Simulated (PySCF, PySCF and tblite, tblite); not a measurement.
# C₇H₁₂S: conformers and averaged spectra

Which conformers does C₇H₁₂S (`S[C@@H]1CCC2(CC2)C1`) populate, and what do their averaged NMR parameters look like?

Programs: PySCF 2.14.0 with density-fitted response routines of our own, and tblite 0.8.0. All values are computed, except where a source is named. Atoms count from 0 throughout.

## 1. The molecule as given

20 atoms, charge 0, multiplicity 1; geometry from: MMFF94s geometry.

Bonds of the start (Å): C1–C2 1.55, C1–C7 1.54, C1–H9 1.09, C2–C3 1.52, C2–H10 1.10, C2–H11 1.11, C3–C4 1.50, C3–H12 1.11, C3–H13 1.09, C4–C5 1.51, C4–C6 1.51, C4–C7 1.51, C5–C6 1.50, C5–H14 1.09, C5–H15 1.08, C6–H16 1.08, C6–H17 1.09, C7–H18 1.10, C7–H19 1.09, S0–C1 1.82, S0–H8 1.34.

## 2. GFN2-xTB relaxation, conformer 1

What the job is given:

```
{"job": {"xc": "GFN2-xTB", "basis": "xTB", "kind": "relax"}, "charge": 0, "multiplicity": 1}
S     -2.203100     1.499400    -0.977600
C     -1.507900    -0.180000    -0.992400
C     -1.586400    -0.842600     0.401200
C     -0.390700    -0.292900     1.166100
C      0.638900    -0.017200     0.115100
C      1.689300     1.040600     0.344500
C      2.085500    -0.403900     0.311700
C      0.013200    -0.158500    -1.254600
H     -1.321600     2.042800    -0.126800
H     -2.045300    -0.763700    -1.735400
H     -1.488700    -1.927200     0.282100
H     -2.545800    -0.664100     0.919900
H     -0.048100    -1.029900     1.922200
H     -0.653300     0.620100     1.701500
H      1.712000     1.556900     1.307800
H      2.001600     1.667900    -0.470800
H      2.656900    -0.754100    -0.534300
H      2.367500    -0.880000     1.252000
H      0.308600    -1.125100    -1.678700
H      0.312400     0.622100    -1.956400
```

The run is started by

```sh
$ OMP_NUM_THREADS=1 python ens_run.py task.json out
```

The driver reads the study from task.json and runs its stages one after another.

Standard output:

```text
step      E/eV     max force
  0    -662.40296    1.348
  1    -662.45100    0.373
  2    -662.45864    0.297
  3    -662.46631    0.162
  4    -662.47032    0.198
  5    -662.47270    0.102
  6    -662.47344    0.064
  7    -662.47381    0.048
  8    -662.47409    0.052
  9    -662.47429    0.030
 10    -662.47429    0.030
 11    -662.47435    0.021
 12    -662.47442    0.019
 13    -662.47445    0.018
 14    -662.47452    0.018
 15    -662.47456    0.015
 16    -662.47461    0.015
 17    -662.47464    0.013
 18    -662.47467    0.013
 19    -662.47470    0.012
 20    -662.47472    0.012
 21    -662.47474    0.013
 22    -662.47476    0.012
 23    -662.47478    0.012
 24    -662.47481    0.012
 25    -662.47483    0.010
 26    -662.47485    0.009
 27    -662.47487    0.008
 28    -662.47488    0.008
 29    -662.47489    0.008
 30    -662.47491    0.010
 31    -662.47493    0.011
 32    -662.47495    0.010
 33    -662.47497    0.010
 34    -662.47500    0.012
 35    -662.47502    0.011
 36    -662.47504    0.012
 37    -662.47507    0.013
 38    -662.47510    0.016
 39    -662.47514    0.015
 40    -662.47518    0.016
 41    -662.47522    0.014
 42    -662.47525    0.011
 43    -662.47527    0.010
 44    -662.47529    0.010
 45    -662.47531    0.011
 46    -662.47534    0.011
 47    -662.47535    0.009
 48    -662.47537    0.008
 49    -662.47538    0.009
 50    -662.47540    0.009
 51    -662.47542    0.011
 52    -662.47543    0.009
 53    -662.47545    0.009
 54    -662.47546    0.010
 55    -662.47549    0.013
 56    -662.47553    0.015
 57    -662.47558    0.017
 58    -662.47563    0.017
 59    -662.47570    0.022
 60    -662.47579    0.023
 61    -662.47590    0.026
 62    -662.47601    0.024
 63    -662.47609    0.016
 64    -662.47614    0.017
 65    -662.47619    0.014
 66    -662.47624    0.012
 67    -662.47626    0.010
 68    -662.47628    0.012
 69    -662.47631    0.012
 70    -662.47634    0.012
 71    -662.47636    0.009
 72    -662.47638    0.008
 73    -662.47639    0.007
 74    -662.47640    0.008
 75    -662.47642    0.009
 76    -662.47643    0.007
 77    -662.47644    0.006
 78    -662.47645    0.006
 79    -662.47646    0.006
 80    -662.47647    0.006
 81    -662.47647    0.005
 82    -662.47648    0.005
 83    -662.47648    0.006
 84    -662.47649    0.006
 85    -662.47650    0.005
 86    -662.47650    0.005
 87    -662.47651    0.005
 88    -662.47651    0.004
 89    -662.47651    0.004
 90    -662.47652    0.004
 91    -662.47652    0.004
```

It took 0.7 s on 1 thread of AMD EPYC 7B13, shared host.

Relaxing gained 0.074 eV and moved the atoms by 0.10 Å on average (rms).

**GFN2-xTB relaxation, conformer 2**

What the job is given:

```
{"job": {"xc": "GFN2-xTB", "basis": "xTB", "kind": "relax"}, "charge": 0, "multiplicity": 1}
S      3.143400    -0.533700    -0.889800
C      1.511000     0.254900    -0.664800
C      1.364000     0.866500     0.736300
C     -0.158500     1.088000     0.835200
C     -0.745100    -0.075300     0.073200
C     -1.866800    -0.903700     0.652400
C     -2.146300     0.030200    -0.491000
C      0.355600    -0.739300    -0.733600
H      3.047000    -1.401500     0.131200
H      1.387900     1.026300    -1.414800
H      1.902100     1.807300     0.846400
H      1.679300     0.175500     1.521300
H     -0.444800     2.031800     0.385000
H     -0.474500     1.098500     1.887100
H     -2.252800    -0.628400     1.634300
H     -1.882400    -1.967700     0.466700
H     -2.358100    -0.409100    -1.452500
H     -2.726200     0.915400    -0.278300
H      0.054400    -0.921000    -1.771300
H      0.605600    -1.704000    -0.267800
```

Standard output:

```text
step      E/eV     max force
  0    -662.40026    1.136
  1    -662.43562    0.412
  2    -662.44510    0.408
  3    -662.45510    0.244
  4    -662.45827    0.128
  5    -662.45993    0.112
  6    -662.46084    0.106
  7    -662.46146    0.070
  8    -662.46182    0.049
  9    -662.46204    0.028
 10    -662.46204    0.028
 11    -662.46211    0.024
 12    -662.46223    0.023
 13    -662.46227    0.022
 14    -662.46237    0.020
 15    -662.46244    0.017
 16    -662.46251    0.018
 17    -662.46256    0.016
 18    -662.46260    0.014
 19    -662.46264    0.012
 20    -662.46267    0.012
 21    -662.46269    0.013
 22    -662.46271    0.014
 23    -662.46273    0.012
 24    -662.46276    0.012
 25    -662.46278    0.011
 26    -662.46280    0.009
 27    -662.46282    0.007
 28    -662.46283    0.008
 29    -662.46284    0.010
 30    -662.46285    0.009
 31    -662.46286    0.009
 32    -662.46287    0.006
 33    -662.46288    0.005
 34    -662.46288    0.005
 35    -662.46289    0.005
 36    -662.46289    0.005
 37    -662.46290    0.004
 38    -662.46290    0.005
 39    -662.46291    0.005
 40    -662.46291    0.005
 41    -662.46291    0.004
```

It took 0.29 s on 1 thread of AMD EPYC 7B13, shared host.

Relaxing gained 0.063 eV and moved the atoms by 0.03 Å on average (rms).

## 3. GFN2-xTB relaxation, conformer 3

What the job is given:

```
{"job": {"xc": "GFN2-xTB", "basis": "xTB", "kind": "relax"}, "charge": 0, "multiplicity": 1}
S      2.984100     0.476800     1.292200
C      1.604600    -0.031400     0.210400
C      1.102600     1.096700    -0.659300
C     -0.265300     0.585300    -1.148700
C     -0.766700    -0.251100     0.027200
C     -2.186500    -0.083800     0.519200
C     -1.793900    -1.328200    -0.219400
C      0.369200    -0.462100     1.009200
H      3.841600     0.778600     0.311600
H      1.949500    -0.865300    -0.406900
H      1.756500     1.324400    -1.502800
H      0.941100     2.016800    -0.080400
H     -0.137500    -0.055400    -2.014000
H     -0.931600     1.401400    -1.402700
H     -2.837300     0.629700     0.019600
H     -2.369000    -0.161200     1.599900
H     -1.722500    -2.248600     0.356500
H     -2.187700    -1.472500    -1.217800
H      0.439200    -1.506300     1.337000
H      0.204500     0.166500     1.892800
```

Standard output:

```text
step      E/eV     max force
  0    -662.36779    0.992
  1    -662.39679    0.250
  2    -662.40315    0.202
  3    -662.40738    0.137
  4    -662.40926    0.106
  5    -662.41119    0.086
  6    -662.41256    0.091
  7    -662.41343    0.094
  8    -662.41403    0.070
  9    -662.41457    0.046
 10    -662.41495    0.033
 11    -662.41495    0.033
 12    -662.41509    0.028
 13    -662.41527    0.029
 14    -662.41538    0.029
 15    -662.41553    0.026
 16    -662.41567    0.029
 17    -662.41582    0.027
 18    -662.41592    0.021
 19    -662.41601    0.021
 20    -662.41610    0.019
 21    -662.41621    0.025
 22    -662.41630    0.022
 23    -662.41636    0.014
 24    -662.41639    0.013
 25    -662.41641    0.010
 26    -662.41643    0.010
 27    -662.41644    0.009
 28    -662.41645    0.008
 29    -662.41647    0.009
 30    -662.41648    0.010
 31    -662.41650    0.009
 32    -662.41651    0.009
 33    -662.41653    0.008
 34    -662.41654    0.008
 35    -662.41654    0.009
 36    -662.41655    0.007
 37    -662.41656    0.008
 38    -662.41657    0.008
 39    -662.41658    0.008
 40    -662.41658    0.007
 41    -662.41659    0.007
 42    -662.41660    0.008
 43    -662.41661    0.006
 44    -662.41661    0.007
 45    -662.41662    0.007
 46    -662.41663    0.008
 47    -662.41664    0.006
 48    -662.41664    0.004
 49    -662.41664    0.004
 50    -662.41664    0.005
 51    -662.41665    0.004
 52    -662.41665    0.004
```

Run time: 0.36 s. Hardware: 1 thread of AMD EPYC 7B13, shared host.

The energy fell by 0.049 eV, and the atoms moved 0.03 Å (root mean square).

**GFN2-xTB relaxation, conformer 4**

What the job is given:

```
{"job": {"xc": "GFN2-xTB", "basis": "xTB", "kind": "relax"}, "charge": 0, "multiplicity": 1}
S      3.130900    -0.200200     0.664400
C      1.633000    -0.197400    -0.383300
C      1.248500     1.196700    -0.829200
C     -0.204100     1.018200    -1.318500
C     -0.752000    -0.065300    -0.392700
C     -2.104500     0.108000     0.257600
C     -1.932400    -0.891900    -0.846400
C      0.394700    -0.694000     0.371100
H      3.171400    -1.524300     0.876600
H      1.821100    -0.836700    -1.244700
H      1.879700     1.586900    -1.629900
H      1.250700     1.909400     0.004200
H     -0.216800     0.663400    -2.339100
H     -0.760900     1.947400    -1.255000
H     -2.676400     1.012800     0.049500
H     -2.237700    -0.264800     1.281300
H     -1.960700    -1.942700    -0.573700
H     -2.395800    -0.679800    -1.799100
H      0.335300    -1.789500     0.372800
H      0.370700    -0.345600     1.411800
```

Standard output:

```text
step      E/eV     max force
  0    -662.36492    1.057
  1    -662.39659    0.275
  2    -662.40314    0.179
  3    -662.40744    0.108
  4    -662.40940    0.105
  5    -662.41117    0.087
  6    -662.41242    0.096
  7    -662.41322    0.094
  8    -662.41377    0.065
  9    -662.41424    0.043
 10    -662.41456    0.035
 11    -662.41456    0.035
 12    -662.41466    0.027
 13    -662.41479    0.022
 14    -662.41486    0.020
 15    -662.41495    0.020
 16    -662.41504    0.021
 17    -662.41514    0.022
 18    -662.41521    0.017
 19    -662.41526    0.016
 20    -662.41532    0.013
 21    -662.41537    0.016
 22    -662.41541    0.014
 23    -662.41544    0.011
 24    -662.41546    0.010
 25    -662.41548    0.009
 26    -662.41549    0.008
 27    -662.41550    0.008
 28    -662.41552    0.007
 29    -662.41553    0.008
 30    -662.41554    0.008
 31    -662.41555    0.008
 32    -662.41556    0.009
 33    -662.41557    0.007
 34    -662.41558    0.007
 35    -662.41559    0.007
 36    -662.41559    0.007
 37    -662.41560    0.007
 38    -662.41561    0.010
 39    -662.41562    0.010
 40    -662.41563    0.008
 41    -662.41564    0.007
 42    -662.41564    0.007
 43    -662.41565    0.005
 44    -662.41566    0.005
 45    -662.41566    0.005
 46    -662.41567    0.005
 47    -662.41567    0.005
 48    -662.41567    0.004
```

Run time: 0.34 s. Hardware: 1 thread of AMD EPYC 7B13, shared host.

Gain 0.051 eV; displacement 0.03 Å root mean square.

## 4. GFN2-xTB relaxation, conformer 5

What the job is given:

```
{"job": {"xc": "GFN2-xTB", "basis": "xTB", "kind": "relax"}, "charge": 0, "multiplicity": 1}
S     -1.846000    -2.077600     0.007800
C     -1.523400    -0.431100     0.737600
C     -1.532200     0.664700    -0.309000
C     -0.155200     0.625200    -0.969400
C      0.748200     0.128000     0.152800
C      2.040100    -0.569300    -0.201200
C      2.077800     0.808200     0.399700
C     -0.084700    -0.348300     1.312000
H     -3.103400    -1.813300    -0.385000
H     -2.270000    -0.267000     1.532600
H     -1.667100     1.636500     0.185400
H     -2.353200     0.571200    -1.043000
H      0.130200     1.603400    -1.331900
H     -0.145300    -0.091200    -1.799900
H      2.312900    -0.662700    -1.241600
H      2.362200    -1.400700     0.429800
H      2.423100     0.901900     1.430600
H      2.374500     1.623500    -0.235100
H     -0.060800     0.406100     2.108300
H      0.267400    -1.296500     1.740000
```

Standard output:

```text
step      E/eV     max force
  0    -662.34056    1.325
  1    -662.38032    0.315
  2    -662.38623    0.213
  3    -662.39122    0.159
  4    -662.39457    0.146
  5    -662.39715    0.103
  6    -662.39905    0.088
  7    -662.40022    0.066
  8    -662.40105    0.070
  9    -662.40170    0.050
 10    -662.40228    0.057
 11    -662.40284    0.061
 12    -662.40338    0.055
 13    -662.40388    0.048
 14    -662.40430    0.038
 15    -662.40430    0.038
 16    -662.40446    0.034
 17    -662.40470    0.031
 18    -662.40477    0.027
 19    -662.40495    0.022
 20    -662.40506    0.025
 21    -662.40516    0.022
 22    -662.40524    0.020
 23    -662.40534    0.020
 24    -662.40543    0.023
 25    -662.40552    0.026
 26    -662.40560    0.023
 27    -662.40571    0.024
 28    -662.40582    0.025
 29    -662.40593    0.022
 30    -662.40601    0.018
 31    -662.40607    0.015
 32    -662.40612    0.016
 33    -662.40616    0.014
 34    -662.40619    0.015
 35    -662.40623    0.015
 36    -662.40627    0.015
 37    -662.40631    0.016
 38    -662.40635    0.015
 39    -662.40639    0.014
 40    -662.40644    0.018
 41    -662.40649    0.018
 42    -662.40653    0.014
 43    -662.40656    0.012
 44    -662.40659    0.013
 45    -662.40661    0.011
 46    -662.40663    0.008
 47    -662.40665    0.007
 48    -662.40666    0.009
 49    -662.40667    0.010
 50    -662.40669    0.009
 51    -662.40670    0.009
 52    -662.40672    0.008
 53    -662.40673    0.009
 54    -662.40675    0.011
 55    -662.40677    0.011
 56    -662.40680    0.013
 57    -662.40683    0.013
 58    -662.40685    0.010
 59    -662.40686    0.008
 60    -662.40688    0.009
 61    -662.40689    0.011
 62    -662.40691    0.013
 63    -662.40693    0.011
 64    -662.40695    0.010
 65    -662.40697    0.011
 66    -662.40699    0.010
 67    -662.40701    0.008
 68    -662.40702    0.008
 69    -662.40703    0.006
 70    -662.40703    0.006
 71    -662.40704    0.006
 72    -662.40705    0.005
 73    -662.40705    0.006
 74    -662.40706    0.006
 75    -662.40707    0.009
 76    -662.40708    0.010
 77    -662.40709    0.007
 78    -662.40710    0.006
 79    -662.40711    0.007
 80    -662.40712    0.007
 81    -662.40713    0.008
 82    -662.40713    0.006
 83    -662.40714    0.005
 84    -662.40714    0.005
 85    -662.40715    0.006
 86    -662.40715    0.005
 87    -662.40716    0.005
 88    -662.40716    0.005
 89    -662.40717    0.005
 90    -662.40717    0.008
 91    -662.40718    0.007
 92    -662.40719    0.008
 93    -662.40720    0.007
 94    -662.40720    0.006
 95    -662.40721    0.007
 96    -662.40723    0.011
 97    -662.40724    0.017
 98    -662.40727    0.021
 99    -662.40731    0.016
100    -662.40734    0.012
101    -662.40737    0.010
102    -662.40739    0.013
103    -662.40742    0.017
104    -662.40746    0.016
105    -662.40750    0.012
106    -662.40752    0.011
107    -662.40753    0.009
108    -662.40755    0.013
109    -662.40759    0.016
110    -662.40763    0.018
111    -662.40766    0.013
112    -662.40767    0.009
113    -662.40768    0.007
114    -662.40769    0.006
115    -662.40769    0.005
116    -662.40770    0.004
```

Wall time 0.81 s (1 thread of AMD EPYC 7B13, shared host).

Gain 0.067 eV; displacement 0.10 Å root mean square.

GFN2-xTB relaxation, conformer 6:

What the job is given:

```
{"job": {"xc": "GFN2-xTB", "basis": "xTB", "kind": "relax"}, "charge": 0, "multiplicity": 1}
S     -1.754800    -0.110100     2.168100
C     -1.678000    -0.226900     0.336600
C     -0.993700    -1.541300    -0.081600
C      0.499400    -1.253900     0.016400
C      0.620600     0.216900    -0.241400
C      1.802000     0.985400     0.288100
C      1.690100     0.741700    -1.188100
C     -0.748800     0.850200    -0.247100
H     -2.300100     1.115500     2.213400
H     -2.696800    -0.149800    -0.037200
H     -1.254300    -1.736700    -1.137700
H     -1.314300    -2.418200     0.494500
H      1.057900    -1.870500    -0.678300
H      0.862600    -1.493700     1.031700
H      2.566900     0.450800     0.838900
H      1.649800     1.998500     0.662400
H      1.456700     1.588200    -1.817500
H      2.376400     0.025700    -1.633700
H     -1.054300     1.039200    -1.283900
H     -0.792400     1.799700     0.293400
```

Standard output:

```text
step      E/eV     max force
  0    -662.34478    1.518
  1    -662.38173    0.380
  2    -662.38674    0.195
  3    -662.39117    0.155
  4    -662.39480    0.122
  5    -662.39658    0.095
  6    -662.39788    0.066
  7    -662.39867    0.064
  8    -662.39948    0.058
  9    -662.40020    0.067
 10    -662.40078    0.049
 11    -662.40118    0.046
 12    -662.40150    0.037
 13    -662.40150    0.037
 14    -662.40167    0.030
 15    -662.40200    0.031
 16    -662.40211    0.029
 17    -662.40231    0.029
 18    -662.40242    0.025
 19    -662.40255    0.026
 20    -662.40268    0.032
 21    -662.40283    0.027
 22    -662.40295    0.030
 23    -662.40304    0.029
 24    -662.40314    0.027
 25    -662.40327    0.031
 26    -662.40338    0.024
 27    -662.40346    0.022
 28    -662.40349    0.021
 29    -662.40353    0.019
 30    -662.40357    0.019
 31    -662.40362    0.018
 32    -662.40368    0.019
 33    -662.40373    0.016
 34    -662.40378    0.017
 35    -662.40384    0.020
 36    -662.40390    0.020
 37    -662.40395    0.018
 38    -662.40400    0.017
 39    -662.40404    0.015
 40    -662.40408    0.013
 41    -662.40410    0.010
 42    -662.40411    0.008
 43    -662.40412    0.007
 44    -662.40413    0.007
 45    -662.40414    0.006
 46    -662.40414    0.005
 47    -662.40415    0.004
 48    -662.40415    0.005
 49    -662.40416    0.005
 50    -662.40416    0.006
 51    -662.40416    0.005
 52    -662.40417    0.006
 53    -662.40418    0.005
 54    -662.40418    0.006
 55    -662.40419    0.007
 56    -662.40419    0.006
 57    -662.40419    0.004
 58    -662.40420    0.005
 59    -662.40420    0.004
 60    -662.40421    0.005
 61    -662.40421    0.006
 62    -662.40422    0.005
 63    -662.40422    0.005
 64    -662.40423    0.005
 65    -662.40423    0.004
 66    -662.40424    0.004
```

Run time: 0.49 s. Hardware: 1 thread of AMD EPYC 7B13, shared host.

Gain 0.059 eV; displacement 0.04 Å root mean square.

[end of part 1 of 4]
